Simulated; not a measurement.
# An S vacancy in chalcopyrite CuAlS2, 63 atoms, charge +2

Wanted: path and barrier of the jump (PBEsol and HSE06).

Method: density functional theory, PAW datasets, plane waves.

**1. The starting cell**

63 atoms (16 Cu, 16 Al, 31 S); a = 10.509 Å, b = 10.509 Å, c = 10.460 Å, α = 90.00°, β = 90.00°, γ = 90.00°. All atoms were shaken off their sites by about 0.02 Å along each axis. Defect site 1: (0.624, 0.625, 0.625).

Steps to follow: (2) PBEsol relaxation at the single k point (¼, ¼, ¼), on 1 × NVIDIA GB200 with 8 threads of Arm Neoverse-V2; (3) HSE06 single point at the single k point (¼, ¼, ¼), on 1 × NVIDIA GB200 with 8 threads of Arm Neoverse-V2; (4) PBEsol band at the single k point (¼, ¼, ¼), on 1 × NVIDIA GB200 with 8 threads of Arm Neoverse-V2; (5) HSE06 single point at the single k point (¼, ¼, ¼), on 1 × NVIDIA GB200 with 8 threads of Arm Neoverse-V2.

**2. Relaxing the atoms with PBEsol**

Contents of in.yaml:

```yaml
crystal:
  lattice:
    - [10.509416, -0.000016, -0.000020]
    - [-0.000016, 10.509416, -0.000020]
    - [-0.000020, -0.000020, 10.460495]
  atoms:
    - { symbol: Cu, position: [0.000505, 0.002013, 0.996908] }
    - { symbol: Cu, position: [0.999358, 0.499353, 0.001850] }
    - { symbol: Cu, position: [0.499184, 0.001840, 0.999509] }
    - { symbol: Cu, position: [0.500402, 0.500128, 0.003938] }
    - { symbol: Cu, position: [0.002297, 0.249987, 0.254042] }
    - { symbol: Cu, position: [0.000897, 0.751075, 0.249981] }
    - { symbol: Cu, position: [0.502579, 0.250601, 0.249862] }
    - { symbol: Cu, position: [0.500601, 0.748733, 0.249249] }
    - { symbol: Cu, position: [0.250624, 0.999701, 0.751305] }
    - { symbol: Cu, position: [0.250501, 0.499976, 0.749838] }
    - { symbol: Cu, position: [0.749087, 0.000656, 0.746758] }
    - { symbol: Cu, position: [0.750667, 0.500228, 0.748350] }
    - { symbol: Cu, position: [0.249540, 0.250305, 0.497990] }
    - { symbol: Cu, position: [0.247286, 0.749498, 0.500170] }
    - { symbol: Cu, position: [0.751028, 0.248243, 0.502103] }
    - { symbol: Cu, position: [0.751764, 0.749207, 0.501093] }
    - { symbol: Al, position: [0.999748, 0.000999, 0.501011] }
    - { symbol: Al, position: [0.999788, 0.501457, 0.497599] }
    - { symbol: Al, position: [0.499542, 0.001657, 0.500682] }
    - { symbol: Al, position: [0.500803, 0.497850, 0.500504] }
    - { symbol: Al, position: [0.249123, 0.002633, 0.253832] }
    - { symbol: Al, position: [0.248568, 0.499499, 0.247810] }
    - { symbol: Al, position: [0.749715, 0.001149, 0.248591] }
    - { symbol: Al, position: [0.750053, 0.498318, 0.249068] }
    - { symbol: Al, position: [0.248769, 0.249264, 0.002871] }
    - { symbol: Al, position: [0.250430, 0.749228, 0.001416] }
    - { symbol: Al, position: [0.748030, 0.250534, 0.002282] }
    - { symbol: Al, position: [0.749888, 0.750684, 0.001770] }
    - { symbol: Al, position: [0.002329, 0.251031, 0.750997] }
    - { symbol: Al, position: [0.002155, 0.751033, 0.748688] }
    - { symbol: Al, position: [0.502408, 0.249177, 0.750365] }
    - { symbol: Al, position: [0.501565, 0.748030, 0.751340] }
    - { symbol: S, position: [0.124595, 0.126796, 0.127250] }
    - { symbol: S, position: [0.122733, 0.624476, 0.127248] }
    - { symbol: S, position: [0.625153, 0.122956, 0.122876] }
    - { symbol: S, position: [0.626176, 0.625173, 0.119901] }
    - { symbol: S, position: [0.122789, 0.125474, 0.625391] }
    - { symbol: S, position: [0.122342, 0.622767, 0.624795] }
    - { symbol: S, position: [0.624024, 0.123853, 0.624835] }
    - { symbol: S, position: [0.374929, 0.374517, 0.122114] }
    - { symbol: S, position: [0.372658, 0.874554, 0.126523] }
    - { symbol: S, position: [0.869387, 0.375733, 0.126128] }
    - { symbol: S, position: [0.873681, 0.875112, 0.124130] }
    - { symbol: S, position: [0.369898, 0.125263, 0.375649] }
    - { symbol: S, position: [0.373281, 0.627236, 0.376365] }
    - { symbol: S, position: [0.875173, 0.123715, 0.377259] }
    - { symbol: S, position: [0.873425, 0.621562, 0.376196] }
    - { symbol: S, position: [0.127457, 0.375688, 0.376657] }
    - { symbol: S, position: [0.123798, 0.875446, 0.373471] }
    - { symbol: S, position: [0.624460, 0.375889, 0.371721] }
    - { symbol: S, position: [0.625401, 0.875930, 0.372870] }
    - { symbol: S, position: [0.124509, 0.374764, 0.876484] }
    - { symbol: S, position: [0.123764, 0.876670, 0.873092] }
    - { symbol: S, position: [0.625086, 0.374191, 0.874229] }
    - { symbol: S, position: [0.627051, 0.874058, 0.876361] }
    - { symbol: S, position: [0.378680, 0.375213, 0.625339] }
    - { symbol: S, position: [0.375103, 0.877378, 0.625123] }
    - { symbol: S, position: [0.876173, 0.376354, 0.624818] }
    - { symbol: S, position: [0.875955, 0.873898, 0.627118] }
    - { symbol: S, position: [0.373727, 0.129200, 0.873305] }
    - { symbol: S, position: [0.374586, 0.625095, 0.872858] }
    - { symbol: S, position: [0.876266, 0.127885, 0.874612] }
    - { symbol: S, position: [0.872509, 0.629212, 0.876783] }
  symmetry: { detect: false }
kpoints:
  mp_grid: { grid: [1, 1, 1], shift: [0.25, 0.25, 0.25] }
hamiltonian:
  xc: pbesol
total_charge: 2
scf:
  occupations: { method: fermi_dirac, width: 0.01 }
relax:
  f_tol: 0.03
  max_steps: 80
  escape_saddle: false
  adjacent_minimum: "off"
output:
  forces: true
  eigenvalues: true
  populations: true
  charged_corrections: { epsilon: 7 }
```

On the command line:

```bash
$ dft run in.yaml --threads 8 --pin off --max-ram 118750MiB --runs-dir r --events-out ev --progress --plain --backend cuda --devices 0, --max-vram 170GiB
```

Only the run's report was kept, not its log:

| item | value |
| --- | --- |
| plane waves | 22639 |
| k points | 1 |
| bands | 331 |
| electrons | 536 |
| SCF iterations of the last step | 9 |
| free energy (eV) | -141309.5077 |
| E at zero smearing (eV) | -141309.5077 |
| Fermi energy (eV) | 7.923 |
| largest force (eV/Å) | 0.027 on atom 34 |
| monopole term (eV) | 1.112 |

Wall time 8.9 s (1 × NVIDIA GB200 with 8 threads of Arm Neoverse-V2, shared host); peak host memory 1.9 GiB.

The walk:

| accepted step | energy change (eV) | largest force component (eV/Å) | SCF cycles |
| --- | --- | --- | --- |
| 1 | 0.000 | 0.781 | 11 |
| 2 | -0.282 | 0.393 | 6 |
| 3 | -0.501 | 0.229 | 8 |
| 4 | -0.644 | 0.362 | 7 |
| 5 | -0.854 | 0.446 | 9 |
| 6 | -1.045 | 0.402 | 7 |
| 7 | -1.212 | 0.323 | 8 |
| 8 | -1.356 | 0.227 | 9 |
| 9 | -1.441 | 0.229 | 9 |
| 10 | -1.448 | 0.122 | 8 |
| 11 | -1.459 | 0.037 | 9 |
| 12 | -1.461 | 0.026 | 9 |

Largest shifts, less the median shift:

| atom | shift (Å) | dx | dy | dz |
| --- | --- | --- | --- | --- |
| Al20 | 1.089 | -0.587 | -0.689 | -0.606 |
| Al32 | 1.080 | -0.573 | 0.719 | 0.566 |
| Cu16 | 0.648 | 0.388 | 0.375 | -0.358 |
| Cu12 | 0.647 | 0.395 | -0.352 | 0.373 |
| S57 | 0.195 | 0.023 | -0.125 | -0.147 |
| Cu13 | 0.171 | 0.122 | 0.108 | 0.052 |
| Cu9 | 0.166 | 0.126 | -0.103 | -0.033 |
| S56 | 0.163 | -0.006 | 0.091 | 0.135 |

The shell about the vacant site (Å):

| atom | before (Å) | after (Å) | own shift (Å) |
| --- | --- | --- | --- |
| Cu12 | 2.269 | 2.920 | 0.651 |
| Cu16 | 2.276 | 2.925 | 0.650 |
| Al32 | 2.254 | 3.325 | 1.076 |
| Al20 | 2.273 | 3.359 | 1.088 |
| S57 | 3.727 | 3.621 | 0.197 |
| S56 | 3.681 | 3.622 | 0.162 |
| S47 | 3.692 | 3.679 | 0.053 |
| S63 | 3.708 | 3.682 | 0.068 |

Top filled level 7.132 eV, lowest empty level 8.715 eV: 1.58 eV apart at the single k point (¼, ¼, ¼).

**3. Single point with HSE06**

Contents of in.yaml:

```yaml
crystal:
  lattice:
    - [10.509416, -0.000016, -0.000020]
    - [-0.000016, 10.509416, -0.000020]
    - [-0.000020, -0.000020, 10.460495]
  atoms:
    - { symbol: Cu, position: [0.002001, 0.000646, 0.001328] }
    - { symbol: Cu, position: [0.991173, 0.497872, 0.993485] }
    - { symbol: Cu, position: [0.498072, 0.993461, 0.997534] }
    - { symbol: Cu, position: [0.498075, 0.503655, 0.002035] }
    - { symbol: Cu, position: [0.002122, 0.250869, 0.250044] }
    - { symbol: Cu, position: [0.991341, 0.753350, 0.258406] }
    - { symbol: Cu, position: [0.498498, 0.259971, 0.255784] }
    - { symbol: Cu, position: [0.498391, 0.747850, 0.250070] }
    - { symbol: Cu, position: [0.263003, 0.989747, 0.748134] }
    - { symbol: Cu, position: [0.246371, 0.509026, 0.756879] }
    - { symbol: Cu, position: [0.756996, 0.009994, 0.749705] }
    - { symbol: Cu, position: [0.788698, 0.466587, 0.783974] }
    - { symbol: Cu, position: [0.261562, 0.260427, 0.502959] }
    - { symbol: Cu, position: [0.245493, 0.741401, 0.493867] }
    - { symbol: Cu, position: [0.756194, 0.241505, 0.502417] }
    - { symbol: Cu, position: [0.789115, 0.784767, 0.466868] }
    - { symbol: Al, position: [0.005914, 0.003560, 0.498609] }
    - { symbol: Al, position: [0.002157, 0.496498, 0.501538] }
    - { symbol: Al, position: [0.503573, 0.000702, 0.498931] }
    - { symbol: Al, position: [0.445391, 0.432132, 0.442555] }
    - { symbol: Al, position: [0.249682, 0.001038, 0.249644] }
    - { symbol: Al, position: [0.238090, 0.502392, 0.240934] }
    - { symbol: Al, position: [0.748576, 0.001809, 0.248730] }
    - { symbol: Al, position: [0.749248, 0.499604, 0.245496] }
    - { symbol: Al, position: [0.249212, 0.249115, 0.999724] }
    - { symbol: Al, position: [0.238633, 0.748192, 0.007764] }
    - { symbol: Al, position: [0.748112, 0.249125, 0.001142] }
    - { symbol: Al, position: [0.749291, 0.751226, 0.004024] }
    - { symbol: Al, position: [0.006280, 0.246606, 0.751054] }
    - { symbol: Al, position: [0.002397, 0.753408, 0.747882] }
    - { symbol: Al, position: [0.503931, 0.248960, 0.750618] }
    - { symbol: Al, position: [0.447448, 0.816300, 0.805396] }
    - { symbol: S, position: [0.126253, 0.125102, 0.125033] }
    - { symbol: S, position: [0.108730, 0.625625, 0.124594] }
    - { symbol: S, position: [0.619869, 0.125851, 0.125726] }
    - { symbol: S, position: [0.624225, 0.625394, 0.124935] }
    - { symbol: S, position: [0.133939, 0.124247, 0.625310] }
    - { symbol: S, position: [0.122767, 0.624338, 0.624885] }
    - { symbol: S, position: [0.624825, 0.124218, 0.625025] }
    - { symbol: S, position: [0.371270, 0.377766, 0.123538] }
    - { symbol: S, position: [0.371567, 0.871853, 0.126267] }
    - { symbol: S, position: [0.873852, 0.372481, 0.125149] }
    - { symbol: S, position: [0.873973, 0.877446, 0.124937] }
    - { symbol: S, position: [0.376136, 0.124394, 0.375616] }
    - { symbol: S, position: [0.370516, 0.616975, 0.367643] }
    - { symbol: S, position: [0.877855, 0.122985, 0.372286] }
    - { symbol: S, position: [0.872934, 0.616751, 0.377646] }
    - { symbol: S, position: [0.127185, 0.373529, 0.374923] }
    - { symbol: S, position: [0.126331, 0.874884, 0.373797] }
    - { symbol: S, position: [0.636574, 0.371507, 0.378641] }
    - { symbol: S, position: [0.623646, 0.873650, 0.372236] }
    - { symbol: S, position: [0.125889, 0.375416, 0.876020] }
    - { symbol: S, position: [0.126703, 0.876587, 0.874481] }
    - { symbol: S, position: [0.622902, 0.376756, 0.877402] }
    - { symbol: S, position: [0.635505, 0.880908, 0.873416] }
    - { symbol: S, position: [0.378552, 0.383727, 0.638254] }
    - { symbol: S, position: [0.377731, 0.865304, 0.611016] }
    - { symbol: S, position: [0.879903, 0.367391, 0.623718] }
    - { symbol: S, position: [0.880186, 0.883010, 0.626870] }
    - { symbol: S, position: [0.376267, 0.125840, 0.874211] }
    - { symbol: S, position: [0.371203, 0.632400, 0.881427] }
    - { symbol: S, position: [0.878387, 0.128034, 0.878341] }
    - { symbol: S, position: [0.873290, 0.633983, 0.872402] }
  symmetry: { detect: false }
kpoints:
  mp_grid: { grid: [1, 1, 1], shift: [0.25, 0.25, 0.25] }
hamiltonian:
  xc: hse06
total_charge: 2
scf:
  occupations: { method: fermi_dirac, width: 0.01 }
output:
  forces: true
  eigenvalues: true
  populations: true
  charged_corrections: { epsilon: 7 }
  eigenstates: { kpoints: [[0.25, 0.25, 0.25]], e_range: [-6.0, 6.0], localisation: true }
```

On the command line:

```bash
$ dft run in.yaml --threads 8 --pin off --max-ram 118750MiB --runs-dir r --events-out ev --progress --plain --backend cuda --devices 0, --max-vram 170GiB
```

The log of this run was not kept. Its report gave:

| item | value |
| --- | --- |
| plane waves | 22639 |
| k points | 1 |
| bands | 331 |
| electrons | 536 |
| SCF iterations | 29 |
| outer exchange loops | 3 |
| free energy (eV) | -142643.9188 |
| E at zero smearing (eV) | -142643.9188 |
| Fermi energy (eV) | 7.691 |
| largest force (eV/Å) | 0.699 on atom 61 |
| monopole term (eV) | 1.112 |

Run time: 19 s. Hardware: 1 × NVIDIA GB200 with 8 threads of Arm Neoverse-V2, shared host; peak host memory 3.6 GiB.

Spacing of the frontier levels at the single k point (¼, ¼, ¼): 2.68 eV (6.351 to 9.031 eV).

Frontier states and how far they spread:

| level (eV) | spin | filling | atoms sharing it | main element | its share | largest atom |
| --- | --- | --- | --- | --- | --- | --- |
| -0.33 | both | 2.00 | 26.3 | Cu | 0.55 | Cu1 (0.11) |
| -0.26 | both | 2.00 | 30.9 | Cu | 0.52 | – |
| -0.20 | both | 2.00 | 32.7 | Cu | 0.52 | – |
| -0.15 | both | 2.00 | 29.1 | Cu | 0.52 | – |
| -0.13 | both | 2.00 | 28.2 | Cu | 0.52 | – |
| -0.07 | both | 2.00 | 30.9 | Cu | 0.49 | – |
| 0.00 | both | 2.00 | 33.7 | Cu | 0.49 | – |
| 2.68 | both | 0.00 | 20.3 | Al | 0.39 | Al32 (0.13) |

The largest force by HSE06 is 0.70 eV/Å, on S61: the geometry is not this level's minimum.

(Continued in part 2 of 2.)
